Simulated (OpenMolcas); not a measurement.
**Pd⁴⁺ with 4 ligands (chloride): CASSCF and CASPT2 levels and susceptibility**

Aim: the ligand-field states of Pd⁴⁺ in this surrounding, its lowest levels with spin-orbit coupling and its magnetic susceptibility.

The numbers are computed with OpenMolcas 26.06 (state-averaged CASSCF and CASPT2, spin-orbit coupling by RASSI with atomic mean-field integrals), except any that are marked as measured or tabulated.

**1. The system**

| Quantity | Value |
| --- | --- |
| Species | Pd⁴⁺ (palladium, Z = 46, 42 electrons) |
| Basis | ANO-RCC-VTZP [7s6p4d2f1g], 140 functions with the ligands |
| Scalar Hamiltonian | DKH2, point nucleus |
| Inactive shells | 1s 2s 2p 3s 3p 3d 4s 4p of the metal, and all ligand shells |
| Active space | 6 electrons in 5 orbitals (4d) |
| Some configurations of this space | 4d⁶ |
| Orbitals | optimised for each spin and parity, averaged over all roots |

The outer shells:

4d6
```
4d [↑↓][↑ ][↑ ][↑ ][↑ ]
```

Pd⁴⁺ is taken with 4 ligands (chloride) in tetrahedron coordination (Td) at 2.12 Å. Ligand basis ANO-RCC-VDZP. The distances are assumed, not relaxed.

```xyz
5

Pd    0.0000    0.0000    0.0000
Cl    1.2240    1.2240    1.2240
Cl    1.2240   -1.2240   -1.2240
Cl   -1.2240    1.2240   -1.2240
Cl   -1.2240   -1.2240    1.2240
```

Each step is its own input file, run in one work folder so that later steps find the files of earlier ones. Labels, J, g values, rates, χT and fits are worked out afterwards by a script from the matrices that RASSI stores.

**2. GATEWAY and SEWARD: basis and integrals**

Contents of a.inp:

```
&GATEWAY
Coord
5

Pd 0.0 0.0 0.0
Cl 1.223983 1.223983 1.223983
Cl 1.223983 -1.223983 -1.223983
Cl -1.223983 1.223983 -1.223983
Cl -1.223983 -1.223983 1.223983
Basis=Pd.ANO-RCC-VTZP,Cl.ANO-RCC-VDZP
Group=NoSym
NoMove
AngMom=0.0 0.0 0.0
AMFI
RICD
&SEWARD
```

The run is started by

```bash
OMP_NUM_THREADS=1 MOLCAS_MEM=2457 MOLCAS_PROJECT=a pymolcas a.inp > a.log
```

Log:

```text
Basis set label: PD.ANO-RCC...7S6P4D2F1G.

      Electronic valence basis set:
      ------------------
      Associated Effective Charge  46.000000 au
      Associated Actual Charge     46.000000 au
      Nuclear Model: Point charge

      Shell  nPrim  nBasis  Cartesian Spherical Contaminant
         s      21       7        X
         p      18       6        X
         d      13       4                 X
         f       6       2                 X
         g       4       1                 X
                  Relativistic Douglas-Kroll-Hess integrals:
                    - DKH order of Hamiltonian: 2
                    - DKH order of Properties : 0
                  Atomic mean-field integrals
```

**3. Reference wave functions, quintets, 5 roots**

Contents of a.inp:

```
&RASSCF
FileOrb=start.orb
Symmetry=1
Spin=5
nActEl=6 0 0
Inactive=54
Ras2=5
CIRoot=5 5 1
SDav=5
CIMx=300
Iter=150 100
PrWF=0.3
OrbListing=Nothing
MaxOrb=0
LevShft=1.0
>>> COPY $Project.JobIph JOB001
```

The run is started by

```bash
OMP_NUM_THREADS=1 MOLCAS_MEM=2457 MOLCAS_PROJECT=a pymolcas a.inp > a.log
```

start.orb holds start orbitals that the driver prepared beforehand, or those of the step before.

Log, cut to the lines that bear on the results:

```text
[...]
      Number of active orbitals                  5
[...]
      Spin quantum number                      2.0
[...]
      Active orbitals                            5
[...]
      Number of CSFs                             5
      Number of root(s) required                 5
[...]
      Convergence after 25 iterations
[...]
      Natural orbitals and occupation numbers for root  1
      sym 1:   2.000000   1.000000   1.000000   1.000000   1.000000
      Natural orbitals and occupation numbers for root  2
      sym 1:   1.000000   1.000000   2.000000   1.000000   1.000000
      Natural orbitals and occupation numbers for root  3
      sym 1:   2.000000   1.000000   1.000000   1.000000   1.000000
::    RASSCF root number  1 Total energy:  -6885.48962243
::    RASSCF root number  2 Total energy:  -6885.48962242
::    RASSCF root number  3 Total energy:  -6885.42269396
::    RASSCF root number  4 Total energy:  -6885.42269396
::    RASSCF root number  5 Total energy:  -6885.42269396
```

**4. Reference wave functions, triplets, 45 roots**

Contents of a.inp:

```
&RASSCF
FileOrb=start.orb
Symmetry=1
Spin=3
nActEl=6 0 0
Inactive=54
Ras2=5
CIRoot=45 45 1
SDav=45
CIMx=300
Iter=150 100
PrWF=0.3
OrbListing=Nothing
MaxOrb=0
LevShft=1.0
>>> COPY $Project.JobIph JOB002
```

Log, cut to the lines that bear on the results:

```text
[...]
      Number of active orbitals                  5
[...]
      Spin quantum number                      1.0
[...]
      Active orbitals                            5
[...]
      Number of CSFs                            45
      Number of root(s) required                45
[...]
      Convergence after 14 iterations
[...]
      Natural orbitals and occupation numbers for root  1
      sym 1:   0.037243   1.986099   1.975131   1.004667   0.996860
      Natural orbitals and occupation numbers for root  2
      sym 1:   0.037077   1.986468   1.974906   1.005798   0.995752
      Natural orbitals and occupation numbers for root  3
      sym 1:   0.040218   1.966932   1.991394   0.988461   1.012995
::    RASSCF root number  1 Total energy:  -6885.50243810
::    RASSCF root number  2 Total energy:  -6885.50243810
::    RASSCF root number  3 Total energy:  -6885.50243810
[...]
::    RASSCF root number 27 Total energy:  -6885.37443388
::    RASSCF root number 28 Total energy:  -6885.37301296
::    RASSCF root number 29 Total energy:  -6885.37301296
::    RASSCF root number 30 Total energy:  -6885.36286371
```

**5. Reference wave functions, singlets, 50 roots**

Contents of a.inp:

```
&RASSCF
FileOrb=start.orb
Symmetry=1
Spin=1
nActEl=6 0 0
Inactive=54
Ras2=5
CIRoot=50 50 1
SDav=50
CIMx=300
Iter=150 100
PrWF=0.3
OrbListing=Nothing
MaxOrb=0
LevShft=1.0
>>> COPY $Project.JobIph JOB003
```

Log, cut to the lines that bear on the results:

```text
[...]
      Number of active orbitals                  5
[...]
      Spin quantum number                      0.0
[...]
      Active orbitals                            5
[...]
      Number of CSFs                            50
      Number of root(s) required                50
[...]
      Convergence after 15 iterations
[...]
      Natural orbitals and occupation numbers for root  1
      sym 1:   1.310483   1.973733   0.342756   1.949756   0.423272
      Natural orbitals and occupation numbers for root  2
      sym 1:   0.073858   1.949756   0.961069   1.973733   1.041585
      Natural orbitals and occupation numbers for root  3
      sym 1:   0.956273   1.991936   1.047045   1.923491   0.081255
::    RASSCF root number  1 Total energy:  -6885.48760351
::    RASSCF root number  2 Total energy:  -6885.48760351
::    RASSCF root number  3 Total energy:  -6885.47684606
[...]
::    RASSCF root number 27 Total energy:  -6885.35709233
::    RASSCF root number 28 Total energy:  -6885.35709233
::    RASSCF root number 29 Total energy:  -6885.34513576
::    RASSCF root number 30 Total energy:  -6885.32599189
```

**6. State interaction with spin-orbit coupling**

Contents of a.inp:

```
&RASSI
NrOfJobIphs=3 5 45 50
1 2 3 4 5
1 2 3 4 5 6 7 8 9 10 11 12 13 14 15 16 17 18 19 20 21 22 23 24 25 26 27
28 29 30 31 32 33 34 35 36 37 38 39 40 41 42 43 44 45
1 2 3 4 5 6 7 8 9 10 11 12 13 14 15 16 17 18 19 20 21 22 23 24 25 26 27
28 29 30 31 32 33 34 35 36 37 38 39 40 41 42 43 44 45 46 47 48 49 50
IphNames
JOB001
JOB002
JOB003
EJob
SpinOrbit
DIPRint=1.0
SOCoupling=1000.0
Subsets=2
Property=9
'ANGMOM' 1 'ANGMOM' 2 'ANGMOM' 3 'MLTPL  1' 1 'MLTPL  1' 2 'MLTPL  1' 3
'AMFI' 1 'AMFI' 2 'AMFI' 3
SOProperty=3
'ANGMOM' 1 'ANGMOM' 2 'ANGMOM' 3
```

Log, cut to the lines that bear on the results:

```text
SPIN-FREE ENERGIES:
  (Shifted by EMIN (a.u.) =      -6885.5024381000)
 SF State       Relative EMIN(au)   Rel lowest level(eV)    D:o, cm**(-1)
     6             0.0000000000        0.0000000000              0.0000
     7             0.0000000000        0.0000000000              0.0000
     8             0.0000000000        0.0000000000              0.0000
     1             0.0128156750        0.3487322825           2812.7155
     2             0.0128156750        0.3487322825           2812.7155
    51             0.0148345935        0.4036698534           3255.8169
    52             0.0148345935        0.4036698534           3255.8169
    53             0.0255920442        0.6963949993           5616.8045
    54             0.0255920442        0.6963949993           5616.8045
    55             0.0255920442        0.6963949993           5616.8045
[...]
Eigenvalues of complex Hamiltonian:
   -----------------------------------
  (Shifted by EMIN (a.u.) =      -6885.5024381000)
 SO State       Relative EMIN(au)   Rel lowest level(eV)    D:o, cm**(-1)
     1            -0.0023000491        0.0000000012              0.0000
     2            -0.0023000492        0.0000000000              0.0000
     3            -0.0020468212        0.0068906836             55.5771
     4            -0.0018214270        0.0130239725            105.0454
     5            -0.0018214270        0.0130239721            105.0454
     6            -0.0018214270        0.0130239713            105.0454
     7            -0.0017399060        0.0152422730            122.9372
     8            -0.0017399059        0.0152422744            122.9372
     9            -0.0017399060        0.0152422727            122.9372
    10             0.0126104876        0.4057363739           3272.4846
    11             0.0131065174        0.4192340346           3381.3505
[...]
```

These steps took 2.2 min in all on 1 thread of Arm Neoverse V1, shared host.

States without spin-orbit coupling:

```
  state  degeneracy  E (cm-1)
    3T1           3         0
     5E           2      2813
     1E           2      3256
singlet           3      5617
singlet           1      9476
triplet           3     12176
     3E           2     12945
triplet           3     13115
triplet           1     16507
singlet           3     16513
triplet           1     16625
    5T2           3     17502
singlet           1     18426
     3E           2     18824
singlet           3     19017
triplet           3     19866
triplet           3     20225
     1E           2     21692
singlet           3     25208
singlet           3     27148
triplet           3     27350
triplet           3     28094
singlet           1     28291
     3E           2     28406
```

With spin-orbit coupling:

```csv
E (cm-1),Degeneracy,2S+1
0.0,2,3
55.6,1,3
105.0,3,3
122.9,3,3
3272,1,5
3381,3,5
3453,2,5
3574,2,1
3588,3,5
3669,1,5
5867,3,1
9793,1,1
12399,3,3
12399,2,3
12709,3,3
12959,1,3
13330,3,3
13362,3,3
13432,3,3
13439,2,3
13447,1,3
13470,3,3
16355,3,3
16861,3,3
```

The table of states holds 24 of 43 computed; the rest, higher up, is left out.

Powder χT (cm³ K/mol): 0.03 at 2 K, 0.08 at 5 K, 0.16 at 10 K, 0.31 at 20 K, 0.75 at 50 K, 1.03 at 100 K, 1.10 at 150 K, 1.13 at 200 K, 1.14 at 250 K, 1.15 at 300 K.

A ligand-field fit to the states below 45000 cm-1 gives 10Dq = -14569 cm-1, B = 475 cm-1 and C = 1625 cm-1 (C/B = 3.42), with a deviation of 1305 cm-1.

The orbitals of the open shell are 47 to 61 % metal; the Mulliken charge of the metal is +0.73 e.

[end of part 1 of 2]
